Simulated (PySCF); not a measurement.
# C₃H₅BF₂: NMR shifts at several levels of theory, part 2 of 2

PySCF 2.14.0. Atoms count from 0. The steps go on from the part before.

## (9) NMR shieldings: KT3/pcSseg-2

Job settings and geometry (Å):

```
{"job": {"kind": "nmr", "xc": "KT3", "basis": "pcSseg-2", "pop": false}, "charge": 0, "multiplicity": 1}
F      1.727290    -2.156049     0.411206
B      1.127856    -1.128069    -0.163475
F      1.565440    -0.789858    -1.368697
C     -0.013078    -0.346563     0.508348
C     -0.094675     1.149473     0.245330
C     -1.088268     0.250571    -0.383527
H     -0.333992    -0.681271     1.498723
H      0.677911     1.592296    -0.389033
H     -0.410159     1.778591     1.081122
H     -2.109178     0.242235     0.006001
H     -1.011827     0.065101    -1.458276
```

With the program's defaults for keys left out, this is: GIAO KT3/pcSseg-2 NMR shielding, non-relativistic, gas phase.

Output:

```text
coarse grid: 9616 points
cycle   1  E = -346.6799705974  dE =  6.653e-01  |g| = 9.325e-01  |ddm| = 2.259e+00
cycle   2  E = -346.3730719165  dE =  3.069e-01  |g| = 1.656e+00  |ddm| = 1.374e+00
cycle   3  E = -346.8236042684  dE = -4.505e-01  |g| = 1.177e-01  |ddm| = 9.535e-01
cycle   4  E = -346.8258622640  dE = -2.258e-03  |g| = 6.364e-02  |ddm| = 1.213e-01
cycle   5  E = -346.8268151527  dE = -9.529e-04  |g| = 9.850e-03  |ddm| = 4.537e-02
cycle   6  E = -346.8268347737  dE = -1.962e-05  |g| = 2.486e-03  |ddm| = 1.018e-02
cycle   7  E = -346.8268358151  dE = -1.041e-06  |g| = 1.236e-03  |ddm| = 3.603e-03
final grid: 94904 points
cycle   8  E = -346.8269918206  dE = -4.180e-04  |g| = 3.401e-02  |ddm| = 1.700e-01
cycle   9  E = -346.8266453415  dE =  3.465e-04  |g| = 5.877e-02  |ddm| = 3.711e-02
cycle  10  E = -346.8271476159  dE = -5.023e-04  |g| = 2.535e-03  |ddm| = 2.516e-02
cycle  11  E = -346.8271487500  dE = -1.134e-06  |g| = 1.116e-03  |ddm| = 2.500e-03
cycle  12  E = -346.8271490538  dE = -3.038e-07  |g| = 1.845e-04  |ddm| = 9.055e-04
cycle  13  E = -346.8271490610  dE = -7.131e-09  |g| = 4.602e-05  |ddm| = 1.688e-04
cycle  14  E = -346.8271490614  dE = -4.039e-10  |g| = 1.751e-05  |ddm| = 4.338e-05
converged SCF energy = -346.8271490614

GIAO shielding tensors (ppm)
atom      isotropic    diamagn.    paramagn.     s11        s22        s33       span
  0 F      248.455     468.544    -220.089     74.103    307.961    363.303    289.200
  1 B       72.981     194.766    -121.785     43.166     78.269     97.508     54.342
  2 F      272.512     471.527    -199.015    115.266    315.770    386.502    271.236
  3 C      188.429     250.179     -61.750    151.571    176.459    237.258     85.686
  4 C      174.112     248.924     -74.812    148.474    168.564    205.297     56.822
  5 C      174.187     248.916     -74.729    148.818    168.565    205.177     56.359
  6 H       31.451      30.899       0.552     24.740     28.106     41.507     16.767
  7 H       30.626      31.209      -0.583     24.841     28.066     38.972     14.130
  8 H       30.544      29.353       1.192     25.010     26.371     40.252     15.242
  9 H       30.543      29.335       1.208     25.007     26.375     40.245     15.238
 10 H       30.612      31.191      -0.579     24.823     28.046     38.966     14.144
```

It took 48 s on 1 thread of Arm Neoverse V1, shared host; peak memory 0.86 GiB.

This run: δ C4 7.2, C3 -7.1, F0 -113.6, B1 25.7, H8 0.81, H7 0.73 ppm (means over like atoms).

## (10) Shielding tensors: B97-D/pcSseg-2

Same as in step 9 but for these lines:

```diff
@@ -1,2 +1,2 @@
-{"job": {"kind": "nmr", "xc": "KT3", "basis": "pcSseg-2", "pop": false}, "charge": 0, "multiplicity": 1}
+{"job": {"kind": "nmr", "xc": "B97-D", "basis": "pcSseg-2", "pop": false}, "charge": 0, "multiplicity": 1}
 F      1.727290    -2.156049     0.411206
```

Method: GIAO B97-D/pcSseg-2 NMR shielding, non-relativistic, gas phase.

Output:

```text
coarse grid: 9616 points
cycle   1  E = -341.7855063111  dE =  6.219e-01  |g| = 8.570e-01  |ddm| = 2.233e+00
cycle   2  E = -341.5346012496  dE =  2.509e-01  |g| = 1.523e+00  |ddm| = 1.155e+00
cycle   3  E = -341.9090750029  dE = -3.745e-01  |g| = 1.046e-01  |ddm| = 7.776e-01
cycle   4  E = -341.9108762689  dE = -1.801e-03  |g| = 5.497e-02  |ddm| = 1.022e-01
cycle   5  E = -341.9115516161  dE = -6.753e-04  |g| = 9.058e-03  |ddm| = 3.656e-02
cycle   6  E = -341.9115684042  dE = -1.679e-05  |g| = 2.337e-03  |ddm| = 8.538e-03
cycle   7  E = -341.9115693320  dE = -9.278e-07  |g| = 1.041e-03  |ddm| = 2.950e-03
final grid: 94904 points
cycle   8  E = -341.8979756897  dE = -2.397e-04  |g| = 2.561e-02  |ddm| = 8.676e-02
cycle   9  E = -341.8977658866  dE =  2.098e-04  |g| = 4.520e-02  |ddm| = 2.782e-02
cycle  10  E = -341.8980640868  dE = -2.982e-04  |g| = 1.882e-03  |ddm| = 1.885e-02
cycle  11  E = -341.8980647117  dE = -6.249e-07  |g| = 7.125e-04  |ddm| = 1.849e-03
cycle  12  E = -341.8980648276  dE = -1.159e-07  |g| = 2.033e-04  |ddm| = 6.560e-04
cycle  13  E = -341.8980648365  dE = -8.856e-09  |g| = 4.253e-05  |ddm| = 1.432e-04
cycle  14  E = -341.8980648368  dE = -3.116e-10  |g| = 1.794e-05  |ddm| = 3.649e-05
converged SCF energy = -341.8980648368

GIAO shielding tensors (ppm)
atom      isotropic    diamagn.    paramagn.     s11        s22        s33       span
  0 F      249.815     467.407    -217.592     75.863    303.438    370.142    294.278
  1 B       69.698     193.919    -124.221     38.184     75.637     95.273     57.089
  2 F      273.100     470.244    -197.145    116.593    311.534    391.172    274.579
  3 C      184.724     250.067     -65.344    146.446    173.843    233.881     87.436
  4 C      170.749     248.718     -77.969    144.264    166.071    201.911     57.647
  5 C      170.824     248.725     -77.901    144.610    166.074    201.788     57.178
  6 H       31.477      31.323       0.154     24.857     28.247     41.326     16.468
  7 H       30.655      31.031      -0.377     24.939     28.168     38.856     13.917
  8 H       30.580      29.788       0.792     25.111     26.473     40.157     15.045
  9 H       30.579      29.776       0.803     25.109     26.477     40.150     15.042
 10 H       30.640      31.019      -0.379     24.921     28.147     38.851     13.931
```

It took 48 s on 1 thread of Arm Neoverse V1, shared host; peak memory 0.86 GiB.

This run: δ C4 8.2, C3 -5.7, F0 -107.3, B1 26.7, H8 0.82, H7 0.75 ppm (means over like atoms).

## (11) Nuclear shieldings: B3LYP/pcSseg-2

Same as in step 10 but for these lines:

```diff
@@ -1,2 +1,2 @@
-{"job": {"kind": "nmr", "xc": "B97-D", "basis": "pcSseg-2", "pop": false}, "charge": 0, "multiplicity": 1}
+{"job": {"kind": "nmr", "xc": "B3LYP", "basis": "pcSseg-2", "pop": false}, "charge": 0, "multiplicity": 1}
 F      1.727290    -2.156049     0.411206
```

Method: GIAO B3LYP/pcSseg-2 NMR shielding, non-relativistic, gas phase.

Output:

```text
coarse grid: 9616 points
cycle   1  E = -342.0320450158  dE =  7.208e-01  |g| = 7.313e-01  |ddm| = 2.176e+00
cycle   2  E = -341.9385346357  dE =  9.351e-02  |g| = 1.096e+00  |ddm| = 8.400e-01
cycle   3  E = -342.1212363469  dE = -1.827e-01  |g| = 6.160e-02  |ddm| = 4.827e-01
cycle   4  E = -342.1218006617  dE = -5.643e-04  |g| = 3.521e-02  |ddm| = 5.934e-02
cycle   5  E = -342.1220763856  dE = -2.757e-04  |g| = 4.718e-03  |ddm| = 2.292e-02
cycle   6  E = -342.1220808175  dE = -4.432e-06  |g| = 7.429e-04  |ddm| = 3.526e-03
final grid: 94904 points
cycle   7  E = -342.1216440703  dE = -1.389e-04  |g| = 6.326e-03  |ddm| = 5.033e-02
cycle   8  E = -342.1216376328  dE =  6.437e-06  |g| = 8.097e-03  |ddm| = 8.709e-03
cycle   9  E = -342.1216530759  dE = -1.544e-05  |g| = 3.991e-04  |ddm| = 5.070e-03
cycle  10  E = -342.1216530994  dE = -2.351e-08  |g| = 2.312e-04  |ddm| = 3.977e-04
cycle  11  E = -342.1216531102  dE = -1.081e-08  |g| = 6.223e-05  |ddm| = 1.755e-04
cycle  12  E = -342.1216531111  dE = -8.398e-10  |g| = 7.336e-06  |ddm| = 4.262e-05
converged SCF energy = -342.1216531111

GIAO shielding tensors (ppm)
atom      isotropic    diamagn.    paramagn.     s11        s22        s33       span
  0 F      250.955     467.214    -216.259     73.548    306.739    372.579    299.030
  1 B       67.134     192.430    -125.296     31.599     75.651     94.152     62.553
  2 F      274.065     470.089    -196.023    113.759    314.855    393.582    279.823
  3 C      185.543     247.761     -62.219    145.908    174.815    235.905     89.997
  4 C      171.890     246.095     -74.205    144.749    167.264    203.658     58.910
  5 C      171.954     246.095     -74.141    145.092    167.270    203.502     58.410
  6 H       31.468      31.180       0.289     24.731     28.167     41.507     16.776
  7 H       30.641      30.754      -0.113     24.843     28.013     39.066     14.223
  8 H       30.576      29.828       0.748     25.017     26.308     40.403     15.386
  9 H       30.574      29.817       0.757     25.014     26.311     40.396     15.381
 10 H       30.625      30.743      -0.118     24.824     27.991     39.059     14.235
```

Run time: 37 s. Hardware: 1 thread of Arm Neoverse V1, shared host; peak memory 1.1 GiB.

This run: δ C4 7.3, C3 -6.4, F0 -92.8, B1 29.3, H8 0.81, H7 0.76 ppm (means over like atoms).

## (12) Side by side: NMR shifts

Shifts (ppm), means over like atoms, with basis size and wall time:

```tsv
run	C4	C3	H8	H7	H6	F0	B1	functions	time
HF/pcSseg-2	2.6	-11.8	0.72	0.68	-0.34	-63.2	28.9	286	21 s
LDA/pcSseg-2	8.7	-3.6	0.87	0.81	0.14	-99.7	29.7	286	40 s
PBE/pcSseg-2	8.6	-4.9	0.83	0.76	0.01	-102.9	28.1	286	47 s
BLYP/pcSseg-2	8.4	-5.3	0.84	0.76	-0.04	-105.6	28.5	286	47 s
BP86/pcSseg-2	8.8	-4.7	0.83	0.77	-0.01	-103.7	27.9	286	48 s
OPBE/pcSseg-2	9.1	-4.9	0.82	0.77	0.00	-100.8	26.3	286	47 s
KT2/pcSseg-2	6.6	-7.1	0.80	0.73	-0.08	-116.0	26.0	286	48 s
KT3/pcSseg-2	7.2	-7.1	0.81	0.73	-0.10	-113.6	25.7	286	48 s
B97-D/pcSseg-2	8.2	-5.7	0.82	0.75	-0.08	-107.3	26.7	286	48 s
B3LYP/pcSseg-2	7.3	-6.4	0.81	0.76	-0.08	-92.8	29.3	286	37 s
```

## (13) Summary of results

This closing draws on all 2 parts.

```
                                                               quantity                  value
  ¹³C shifts against TMS (HF/pcSseg-2, means over atoms taken as alike)         2.6, -11.8 ppm
   ¹H shifts against TMS (HF/pcSseg-2, means over atoms taken as alike)  0.72, 0.68, -0.34 ppm
¹⁹F shifts against CFCl3 (HF/pcSseg-2, means over atoms taken as alike)              -63.2 ppm
                              ¹¹B shifts against BF3·OEt2 (HF/pcSseg-2)               28.9 ppm
                         range of the shift of F0 (with its like atoms)    -116.0 to -63.2 ppm
```

Single values in the summary come from the first sound run of each kind (HF/pcSseg-2), which need not be the best level. At HF/pcSseg-2: The largest span, 246 ppm, is at F0, F2, where the paramagnetic term is -160 ppm. Across the 10 runs the shift of F0 (with its like atoms) moves most, between -116.0 (KT2/pcSseg-2) and -63.2 ppm (HF/pcSseg-2).
